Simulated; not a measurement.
# Ta16N14 defect cell: relaxing cell and atoms

The task, for Ta16N14 defect cell: one run (relaxing cell and atoms).

Program: an electronic-structure code. Level of theory: DFT PBE, scalar-relativistic, plane waves, PAW. These are calculated values, not measurements.

### 1 The structure to begin with

Symmetry: Fmmm, No. 69, orthorhombic system. Conventional cell: a = 8.800 Å, b = 12.445 Å, c = 12.445 Å, α = 90.00°, β = 90.00°, γ = 90.00°. Ta (site symmetry m) has 5 N at 2.20 Å as nearest neighbours. Ta (site symmetry m2m) is surrounded by 4 N at 2.20 Å. Around Ta (site symmetry 2) lie 6 N at 2.20 Å. Ta (site symmetry m2m) has 6 N at 2.20 Å as nearest neighbours. N (site symmetry 2) has 6 Ta at 2.20 Å as nearest neighbours. Around N (site symmetry m) lie 6 Ta at 2.20 Å. N (site symmetry mm2) is surrounded by 6 Ta at 2.20 Å. Only part of the 9 independent sites is listed.

Coordinates:

```xyz
30
Lattice="-4.4000 4.4000 4.4000 4.4000 -4.4000 4.4000 4.4000 4.4000 -4.4000" Properties=species:S:1:pos:R:3 pbc="T T T"
Ta    4.4000    2.2000   -2.2000
Ta    4.4000    0.0000    0.0000
Ta    4.4000   -2.2000    2.2000
Ta    2.2000    4.4000   -2.2000
Ta    0.0000    0.0000    0.0000
Ta    2.2000    2.2000    0.0000
Ta    2.2000    0.0000    2.2000
Ta    4.4000    2.2000    2.2000
Ta    2.2000   -2.2000    4.4000
Ta    0.0000    4.4000    0.0000
Ta    0.0000    2.2000    2.2000
Ta    2.2000    4.4000    2.2000
Ta    0.0000    0.0000    4.4000
Ta    2.2000    2.2000    4.4000
Ta   -2.2000    4.4000    2.2000
Ta   -2.2000    2.2000    4.4000
N     2.2000    0.0000    4.4000
N    -2.2000    2.2000    2.2000
N     2.2000    4.4000    0.0000
N     2.2000    2.2000    2.2000
N     0.0000    0.0000    6.6000
N     0.0000    6.6000    0.0000
N     2.2000    0.0000    0.0000
N     2.2000   -2.2000    2.2000
N     6.6000    0.0000    0.0000
N     0.0000    2.2000    0.0000
N     2.2000    2.2000   -2.2000
N     0.0000    0.0000    2.2000
N     4.4000    2.2000    0.0000
N     4.4000    0.0000    2.2000
```

### 2 Relaxing cell and atoms: Ta16N14 defect cell, no spin

Input file input.yaml:

```yaml
crystal:
  lattice:
    - [-4.4, 4.4, 4.4]
    - [4.4, -4.4, 4.4]
    - [4.4, 4.4, -4.4]
  atoms:
    - { symbol: Ta, position: [0.0, 0.25, 0.75] }
    - { symbol: Ta, position: [0.0, 0.5, 0.5] }
    - { symbol: Ta, position: [0.0, 0.75, 0.25] }
    - { symbol: Ta, position: [0.25, 0.0, 0.75] }
    - { symbol: Ta, position: [0.0, 0.0, 0.0] }
    - { symbol: Ta, position: [0.25, 0.25, 0.5] }
    - { symbol: Ta, position: [0.25, 0.5, 0.25] }
    - { symbol: Ta, position: [0.5, 0.75, 0.75] }
    - { symbol: Ta, position: [0.25, 0.75, 0.0] }
    - { symbol: Ta, position: [0.5, 0.0, 0.5] }
    - { symbol: Ta, position: [0.5, 0.25, 0.25] }
    - { symbol: Ta, position: [0.75, 0.5, 0.75] }
    - { symbol: Ta, position: [0.5, 0.5, 0.0] }
    - { symbol: Ta, position: [0.75, 0.75, 0.5] }
    - { symbol: Ta, position: [0.75, 0.0, 0.25] }
    - { symbol: Ta, position: [0.75, 0.25, 0.0] }
    - { symbol: "N", position: [0.5, 0.75, 0.25] }
    - { symbol: "N", position: [0.5, 0.0, 0.0] }
    - { symbol: "N", position: [0.5, 0.25, 0.75] }
    - { symbol: "N", position: [0.5, 0.5, 0.5] }
    - { symbol: "N", position: [0.75, 0.75, 0.0] }
    - { symbol: "N", position: [0.75, 0.0, 0.75] }
    - { symbol: "N", position: [0.0, 0.25, 0.25] }
    - { symbol: "N", position: [0.0, 0.5, 0.0] }
    - { symbol: "N", position: [0.0, 0.75, 0.75] }
    - { symbol: "N", position: [0.25, 0.0, 0.25] }
    - { symbol: "N", position: [0.0, 0.0, 0.5] }
    - { symbol: "N", position: [0.25, 0.25, 0.0] }
    - { symbol: "N", position: [0.25, 0.5, 0.75] }
    - { symbol: "N", position: [0.25, 0.75, 0.5] }
scf:
  occupations: { method: gaussian, width: 0.1 }
output:
  forces: true
  stress: false
  eigenvalues: true
  write_density: true
  write_potential: true
  elf: true
  volumetric_format: npy
hamiltonian:
  xc: pbe
relax:
  f_tol: 0.01
  max_steps: 60
  cell: { stress_tol: 0.05 }
kpoints:
  mp_grid: { grid: [6, 6, 6] }
```

Launch:

```console
$ dft run input.yaml --threads 8 --pin off --max-ram 14336MiB --backend cpu --events-out ev --progress --plain --runs-dir out
```

What it wrote:

```text
Warning: RAYON_NUM_THREADS=8 ignored (pool sized by the plan → 8); use --threads N
Engine: dft, aarch64-unknown-linux-gnu
Pseudopotentials: kind: paw
Pseudopotential: Ta, paw, valence charge 13, recommended cutoff 420 eV (normal), Ta.paw
Pseudopotential: N, paw, valence charge 5, recommended cutoff 420 eV (normal), N.paw
Functional definition: PBE
  parameter kappa = 0.804
  parameter beta = 0.06672455060314922
  exchange = pbe_x(kappa = kappa, mu = beta*pi^2/3)
  correlation = pbe_c(beta = beta)
Crystal: 30 atoms, lattice volume = 340.736 Å³
Basis set: ecut = 420 eV, 6699 PW (Γ), exchange–correlation on 108×108×108 points (8 copies of the dense FFT grid, shifted against one another)
Bands: 169, of which v1, the nominal top of the filled ones, is band 139 counted from 1 (138 counted from 0)
Symmetry: 8 space group operations
Space group: Fmmm (ITA 69), of the structure as read, at distance tolerance 7.0e-5 Å
k-points: 46 of 216
Non-local potential: Ta, projectors of the file, l = 0: 3, l = 1: 2, l = 2: 2, l = 3: 1
Non-local potential: N, projectors of the file, l = 0: 2, l = 1: 2, l = 2: 1
PAW form: soft (Blöchl's): semilocal exchange-correlation on the pseudo side does not see the compensation charge
PAW one-centre angular grid: Ta, 590 points (default); XC on 64 Gauss nodes
PAW one-centre angular grid: N, 110 points (default); XC on 64 Gauss nodes
Initial density: superposition of atomic densities (neutral atoms: chi_scale 0, normalization atom), corrected by the library's trained network
Initial wavefunctions: pseudopotential atomic-orbital guess
Functional: x = pbe(κ = 0.804, μ = 0.2195149727645171), c = pbe(β = 0.06672455060314922)
SCF iter   1: F=—  HF=-164317.209065 eV  |F-HF|=—  |Δ(HF+E_count)|=         —  Δρ=9.25e-3  dr2=1.31e0  ethr=1.77e-3  ⟨swp⟩=6.1  Hψ=29636  notcnv=0  defer=1
preconditioner: auto → Kerker (q_TF=auto, 2.637 Å⁻¹)  [metal: Δε(μ)=0.008 eV  Ē_g=9.160 eV  σ=0.100 eV  W_gap=0.04  n_scr=86 (ndim 8)  ℏωp=24.6 eV  f_vac=0.000  D(μ)=11.37/eV (n_scr^D=78)]
SCF iter   2: F=—  HF=-164317.085276 eV  |F-HF|=—  |Δ(HF+E_count)|=   1.24e-1  Δρ=3.90e-3  dr2=1.96e-1  ethr=4.70e-4  ⟨swp⟩=1.0  Hψ=8978  notcnv=0  defer=5
SCF iter   3: F=—  HF=-164317.060235 eV  |F-HF|=—  |Δ(HF+E_count)|=   2.50e-2  Δρ=1.58e-3  dr2=2.84e-2  ethr=7.06e-5  ⟨swp⟩=2.0  Hψ=7576  notcnv=0  defer=5
SCF iter   4: F=—  HF=-164317.054785 eV  |F-HF|=—  |Δ(HF+E_count)|=   5.45e-3  Δρ=6.53e-4  dr2=1.63e-3  ethr=1.02e-5  ⟨swp⟩=2.0  Hψ=10132  notcnv=0  defer=5
SCF iter   5: F=—  HF=-164317.054434 eV  |F-HF|=—  |Δ(HF+E_count)|=   3.51e-4  Δρ=1.91e-4  dr2=9.78e-5  ethr=5.87e-7  ⟨swp⟩=2.0  Hψ=10305  notcnv=0  defer=5
SCF iter   6: F=—  HF=-164317.054262 eV  |F-HF|=—  |Δ(HF+E_count)|=   1.72e-4  Δρ=3.98e-5  dr2=7.25e-6  ethr=3.52e-8  ⟨swp⟩=2.0  Hψ=11669  notcnv=0  defer=236
SCF iter   7: F=—  HF=-164317.054261 eV  |F-HF|=—  |Δ(HF+E_count)|=   6.62e-7  Δρ=9.85e-6  dr2=5.35e-7  ethr=2.61e-9  ⟨swp⟩=2.0  Hψ=9979  notcnv=0  defer=243
SCF iter   8: F=-164317.054261 eV  HF=-164317.054261 eV  |F-HF|=5.68e-8  |Δ(HF+E_count)|=   4.52e-8  Δρ=3.76e-6  dr2=6.84e-8  ethr=3.60e-11  ⟨swp⟩=16.8  Hψ=56738  notcnv=0
SCF 1 converged in 8 iterations: F = -164317.054261 eV  dr2 = 6.84e-8
relax step   1: F+E_penalty+E_count = -164317.05426099 eV  Δ(F+E_penalty+E_count) = +0.000e0 eV  max|allowed force component| = 1.538e0 eV/Å  Δτ_max = 0.0000 Å  P = -0.276 GPa  Ω = 340.736 Å³  (8 SCF iters, dr2 threshold 1.00e-7 eV, accepted)
[... from here on, the SCF cycles and remarks between the steps are left out, and one step in 2 is shown ...]
relax step   2: F+E_penalty+E_count = -164318.17289825 eV  Δ(F+E_penalty+E_count) = -1.119e0 eV  max|allowed force component| = 4.624e-1 eV/Å  Δτ_max = 0.1292 Å  P = +5.997 GPa  Ω = 333.636 Å³  energy of the carried Pulay correction = +1.991e-2 eV  (8 SCF iters, dr2 threshold 3.00e-6 eV, accepted)
relax step   4: F+E_penalty+E_count = -164318.38889157 eV  Δ(F+E_penalty+E_count) = -4.613e-2 eV  max|allowed force component| = 2.412e-1 eV/Å  Δτ_max = 0.0427 Å  P = -1.537 GPa  Ω = 341.581 Å³  energy of the carried Pulay correction = -2.343e-3 eV  (6 SCF iters, dr2 threshold 3.00e-6 eV, accepted)
relax step   6: F+E_penalty+E_count = -164318.48941353 eV  Δ(F+E_penalty+E_count) = -3.256e-2 eV  max|allowed force component| = 2.067e-1 eV/Å  Δτ_max = 0.0181 Å  P = +0.535 GPa  Ω = 339.932 Å³  energy of the carried Pulay correction = +2.234e-3 eV  (6 SCF iters, dr2 threshold 3.00e-6 eV, accepted)
relax step   8: F+E_penalty+E_count = -164318.52787270 eV  Δ(F+E_penalty+E_count) = -3.846e-2 eV  max|allowed force component| = 2.766e-1 eV/Å  Δτ_max = 0.0484 Å  P = -0.792 GPa  Ω = 341.101 Å³  energy of the carried Pulay correction = -1.011e-3 eV  (10 SCF iters, accepted)
relax step  10: F+E_penalty+E_count = -164318.64481857 eV  Δ(F+E_penalty+E_count) = -5.487e-2 eV  max|allowed force component| = 1.374e-1 eV/Å  Δτ_max = 0.0605 Å  P = -0.330 GPa  Ω = 340.761 Å³  energy of the carried Pulay correction = -6.837e-5 eV  (7 SCF iters, dr2 threshold 3.00e-6 eV, accepted)
relax step  12: F+E_penalty+E_count = -164318.65333890 eV  Δ(F+E_penalty+E_count) = -9.733e-4 eV  max|allowed force component| = 1.041e-2 eV/Å  Δτ_max = 0.0056 Å  P = -0.009 GPa  Ω = 340.452 Å³  energy of the carried Pulay correction = +7.896e-4 eV  (7 SCF iters, dr2 threshold 8.65e-8 eV, accepted)
relax step  14: F+E_penalty+E_count = -164318.65331401 eV  Δ(F+E_penalty+E_count) = +9.432e-5 eV  max|allowed force component| = 1.821e-3 eV/Å  Δτ_max = 0.0000 Å  P = -0.009 GPa  Ω = 340.445 Å³  stress off target by 3.78e-2 GPa  SCF on the basis re-selected at this cell (its energy is not comparable with the rows above)  (5 SCF iters)
[... 1 line left out ...]
SCF converged after 5 iterations
Free energy (F): -164318.653314 eV
Harris-Foulkes:  -164318.653314 eV  (|F-HF|=5.82e-11)
Internal energy: -164318.594044 eV  (E = F + TS)
E sigma→0 (E₀):  -164318.623679 eV
Entropy (-TS):   -0.059270 eV (-1.976 meV/atom)
Fermi energy:    20.652865 eV
--- Per-component energies (eV) ---
  E_band       = -953.521015
  E_kinetic    = 7728.852810
  E_local      = -9580.549951  (includes V_loc(G=0)·N_el)
  E_nonlocal   = 866.540887
  E_hartree    = 3237.009392
  E_xc         = -4355.473752
  E_vxc        = -4360.583500  (∫ρ·V_xc dr)
  E_paw        = -136131.867133  (= ΣΔE_a)
  E_vpaw       = -2081.803574  (= ΣTr[D̂ρ^β])
  E_aug_tail   = 0.003438  (compensation charges beyond the density's cutoff)
  E_ewald      = -26083.109734
  E_smearing   = -0.059270  (= −TS)
  E_closure    = 0.000000  (closes the sum)
  Σ components = -164318.653314   (vs F -164318.653314, Δ=0.00e0)
--- Forces (eV/Å), atoms counted from 1 ---
  atom   1  Ta    -0.00000000    -0.00034879    -0.00098029
  atom   2  Ta    -0.00000000    -0.00142074    -0.00142074
  atom   3  Ta     0.00000000    -0.00098029    -0.00034879
  atom   4  Ta    -0.00000000     0.00132132    -0.00132132
  atom   5  Ta    -0.00000000    -0.00130049    -0.00130049
  atom   6  Ta    -0.00000000    -0.00132132     0.00132132
  atom   7  Ta     0.00000000     0.00132132    -0.00132132
  atom   8  Ta     0.00000000     0.00130049     0.00130049
  atom   9  Ta     0.00000000    -0.00132132     0.00132132
  atom  10  Ta    -0.00000000     0.00098029     0.00034879
  atom  11  Ta     0.00000000     0.00142074     0.00142074
  atom  12  Ta     0.00182131    -0.00038974     0.00038974
  atom  13  Ta     0.00000000     0.00034879     0.00098029
  atom  14  Ta     0.00182131     0.00038974    -0.00038974
  atom  15  Ta    -0.00182131    -0.00038974     0.00038974
  atom  16  Ta    -0.00182131     0.00038974    -0.00038974
  atom  17  N      0.00000000    -0.00020013    -0.00020013
  atom  18  N      0.00085850     0.00067102     0.00067102
  atom  19  N      0.00000000    -0.00020013    -0.00020013
  atom  20  N     -0.00085850     0.00067102     0.00067102
  atom  21  N      0.00000000     0.00028326    -0.00028326
  atom  22  N      0.00000000    -0.00028326     0.00028326
  atom  23  N      0.00085850    -0.00067102    -0.00067102
  atom  24  N     -0.00000000     0.00020013     0.00020013
  atom  25  N     -0.00085850    -0.00067102    -0.00067102
  atom  26  N     -0.00000000     0.00032971    -0.00066408
  atom  27  N     -0.00000000     0.00020013     0.00020013
  atom  28  N      0.00000000    -0.00066408     0.00032971
  atom  29  N      0.00000000     0.00066408    -0.00032971
  atom  30  N      0.00000000    -0.00032971     0.00066408
  max |Σ_I F_I| component: 1.41e-18 eV/Å
--- Stress (GPa, compression-positive) ---
       -0.037783       0.000000      -0.000000
        0.000000       0.005077       0.024986
       -0.000000       0.024986       0.005077
  P = ⅓ Tr σ = -0.0092 GPa (-0.092 kbar)
--- Band table (eV; the first three rows and the last of 46) ---
[... 4 lines left out ...]
--- Relaxed structure (13 steps of the walk, 12 accepted, 1 SCFs on fresh bases) ---
  F+E_penalty+E_count = -164318.65331401 eV   max|allowed force component| = 1.821e-3 eV/Å   (the final SCF, on the basis selected at the relaxed cell)
  cell:  # Å, volume = 340.4450 Å³
    - [-4.377828205259036, 4.435418489846499, 4.435418489846499]
    - [4.377828205259036, -4.383223722146028, 4.383223722146028]
    - [4.377828205259036, 4.383223722146028, -4.383223722146028]
  atoms:
    - { symbol: Ta, position: [-0.019369562327113704, 0.25026893845515297, 0.7303614992177334] }
    - { symbol: Ta, position: [-0.010056150187771314, 0.49497192490611436, 0.49497192490611436] }
    - { symbol: Ta, position: [-0.019369562327113704, 0.7303614992177334, 0.250268938455153] }
    - { symbol: Ta, position: [0.25000000000000017, -0.010122908891084303, 0.7601229088910845] }
    - { symbol: Ta, position: [0.013317620327779469, 0.006658810163889734, 0.006658810163889734] }
    - { symbol: Ta, position: [0.25000000000000006, 0.2601229088910843, 0.48987709110891575] }
    - { symbol: Ta, position: [0.25000000000000006, 0.48987709110891575, 0.2601229088910843] }
    - { symbol: Ta, position: [0.48668237967222044, 0.7433411898361102, 0.7433411898361102] }
    - { symbol: Ta, position: [0.25000000000000017, 0.7601229088910844, -0.0101229088910843] }
    - { symbol: Ta, position: [0.5193695623271136, 0.01963850078226671, 0.4997310615448469] }
    - { symbol: Ta, position: [0.5100561501877714, 0.2550280750938857, 0.2550280750938857] }
    - { symbol: Ta, position: [0.75, 0.47934269665094276, 0.7373662732961331] }
    - { symbol: Ta, position: [0.5193695623271136, 0.4997310615448469, 0.019638500782266706] }
    - { symbol: Ta, position: [0.7500000000000001, 0.737366273296133, 0.47934269665094276] }
    - { symbol: Ta, position: [0.7500000000000001, 0.012633726703866949, 0.2706573033490572] }
    - { symbol: Ta, position: [0.7500000000000001, 0.27065730334905724, 0.012633726703866942] }
    - { symbol: N, position: [0.4853057090269382, 0.7426528545134692, 0.24265285451346902] }
    - { symbol: N, position: [0.5184378933296185, 0.007088562830432077, 0.007088562830432085] }
    - { symbol: N, position: [0.4853057090269382, 0.24265285451346902, 0.7426528545134691] }
    - { symbol: N, position: [0.5184378933296185, 0.5113493304991865, 0.5113493304991865] }
    - { symbol: N, position: [0.75, 0.7510369530487454, -0.0010369530487454636] }
    - { symbol: N, position: [0.75, -0.0010369530487454649, 0.7510369530487454] }
    - { symbol: N, position: [-0.018437893329618385, 0.23865066950081362, 0.23865066950081362] }
    - { symbol: N, position: [0.014694290973061797, 0.5073471454865309, 0.007347145486530857] }
    - { symbol: N, position: [-0.018437893329618385, 0.7429114371695681, 0.7429114371695681] }
    - { symbol: N, position: [0.2440709319872172, -0.008452781342085183, 0.2525237133293023] }
    - { symbol: N, position: [0.014694290973061797, 0.0073471454865308705, 0.5073471454865308] }
    - { symbol: N, position: [0.24407093198721713, 0.25252371332930224, -0.008452781342085183] }
    - { symbol: N, position: [0.2559290680127829, 0.4974762866706977, 0.758452781342085] }
    - { symbol: N, position: [0.2559290680127829, 0.7584527813420852, 0.4974762866706977] }
```

It took 17 min on 8 threads of Arm Neoverse N1, shared host; peak memory 3.6 GiB.

Step by step:

| step | E - E(step 1) (eV/cell) | largest force component (eV/Å) | pressure (GPa) | volume (Å³) |
| --- | --- | --- | --- | --- |
| 1 | 0.0000 | 1.5376 | -0.28 | 340.74 |
| 2 | -1.1186 | 0.4624 | 6.00 | 333.64 |
| 3 | -1.2885 | 0.5443 | 1.19 | 339.08 |
| 4 | -1.3346 | 0.2412 | -1.54 | 341.58 |
| 5 | -1.4026 | 0.1947 | 0.91 | 339.51 |
| 6 | -1.4352 | 0.2067 | 0.54 | 339.93 |
| 7 | -0.8080 | 1.3096 | -0.13 | 342.44 |
| 8 | -1.4736 | 0.2766 | -0.79 | 341.10 |
| 9 | -1.5357 | 0.2917 | 0.48 | 340.07 |
| 10 | -1.5906 | 0.1374 | -0.33 | 340.76 |
| 11 | -1.5981 | 0.0372 | -0.09 | 340.56 |
| 12 | -1.5991 | 0.0104 | -0.01 | 340.45 |
| 13 | -1.5991 | 0.0018 | 0.00 | 340.44 |
| 14 | -1.5991 | 0.0018 | -0.01 | 340.44 |

Step 1 is the start. Step 14 repeats the geometry before it on a plane-wave basis chosen anew for that cell, so its energy need not be comparable with the rows above. Step 7 was tried and not accepted.

|  | before | after | change |
| --- | --- | --- | --- |
| a (Å) | 7.621 | 7.649 | +0.4 % |
| b (Å) | 7.621 | 7.589 | -0.4 % |
| c (Å) | 7.621 | 7.589 | -0.4 % |
| α (°) | 109.47 | 109.54 | +0.1 % |
| β (°) | 109.47 | 109.28 | -0.2 % |
| γ (°) | 109.47 | 109.28 | -0.2 % |
| volume (Å³/atom) | 11.36 | 11.35 | -0.1 % |
| shortest distance (Å) | 2.200 | 2.167 | -1.5 % |
| space group (0.01 Å) | Fmmm | Fmmm | same |

Forces and stress were held to the start's 8 operations: a distortion of lower symmetry was not tested.

Density in a lattice plane of the grid's cell (edges 7.65 and 7.59 Å, at 0.007 of the third edge), which holds Ta and N.

Ten even steps from ' ' (0.11 e/Å³) to '@' (4.50 e/Å³):
```
@@%%--              ::==++==..            ..==%%
--::        ......  ........                ::--
          --**##++::              ..::::....    
        --%%@@@@%%::            ..--****--..    
      ..++@@%%@@**..            ::**####--      
      ..==%%%%**::            ..::++++--..      
        ..::::..                ..::..          
..::::..              ..::==--..                
****==..            ..++@@@@##--            ..--
####==..            ==@@%%%%%%--            ::++
**==..            ..++@@@@@@++..            ::==
....              ..::++++--..      ......  ....
          ..::::::..  ..        ..==**##==..    
        ..==****--..          ..==@@@@@@**..    
        --**##**::            ::##@@%%@@++..    
      ..::++++--..            ::++%%%%++..      
  ............                ..::::::          
==++==..                ..::::..              ..
@@@@%%--            ..::**##==..            ::##
##@@%%::            ..++####==..            ++@@
```
Columns run along the first of these edges and rows up along the second, over one cell in 24 and 20 even steps from the bottom left corner. Atoms in the plane (fractional): Ta at (0.25, 0.76), Ta at (0.01, 0.01), Ta at (0.52, 0.50), Ta at (0.75, 0.27), N at (0.52, 0.01), N at (0.75, 0.75), N at (0.24, 0.25), N at (0.01, 0.51).

ELF in the same plane.

Values, 12 rows by 12 columns:
```
0.72 0.30 0.27 0.23 0.17 0.59 0.78 0.57 0.15 0.30 0.26 0.45
0.14 0.25 0.30 0.69 0.68 0.18 0.31 0.16 0.50 0.78 0.80 0.23
0.14 0.15 0.69 0.19 0.74 0.14 0.14 0.28 0.80 0.13 0.79 0.31
0.32 0.27 0.37 0.64 0.15 0.15 0.12 0.20 0.74 0.78 0.49 0.16
0.79 0.80 0.32 0.11 0.14 0.16 0.69 0.61 0.15 0.30 0.18 0.46
0.08 0.77 0.36 0.08 0.11 0.66 0.13 0.69 0.22 0.48 0.31 0.76
0.79 0.57 0.15 0.34 0.27 0.52 0.72 0.42 0.43 0.25 0.15 0.64
0.30 0.15 0.54 0.78 0.80 0.17 0.22 0.43 0.41 0.66 0.63 0.18
0.15 0.31 0.78 0.17 0.79 0.29 0.37 0.23 0.74 0.16 0.69 0.14
0.14 0.20 0.67 0.76 0.41 0.20 0.32 0.22 0.45 0.62 0.17 0.16
0.74 0.65 0.18 0.30 0.23 0.41 0.78 0.79 0.33 0.11 0.15 0.20
0.05 0.72 0.21 0.34 0.32 0.74 0.15 0.75 0.39 0.09 0.11 0.68
```
Columns run along the first of these edges and rows up along the second, over one cell in 12 and 12 even steps from the bottom left corner. Atoms in the plane (fractional): Ta at (0.25, 0.76), Ta at (0.01, 0.01), Ta at (0.52, 0.50), Ta at (0.75, 0.27), N at (0.52, 0.01), N at (0.75, 0.75), N at (0.24, 0.25), N at (0.01, 0.51).

Both are smooth fields of the valence electrons: close to the nuclei they are not physical.

The highest ELF values outside the cores: 0.83 in the shell around N, 0.7 Å from N; 0.68 between the atoms, 1.6 Å from Ta.

### 3 Summary of results

```
step  energy (eV)  gap on the mesh (eV)    time
   2  -164318.624                  0.00  17 min
```

The runs treat Ta without spin-orbit coupling.
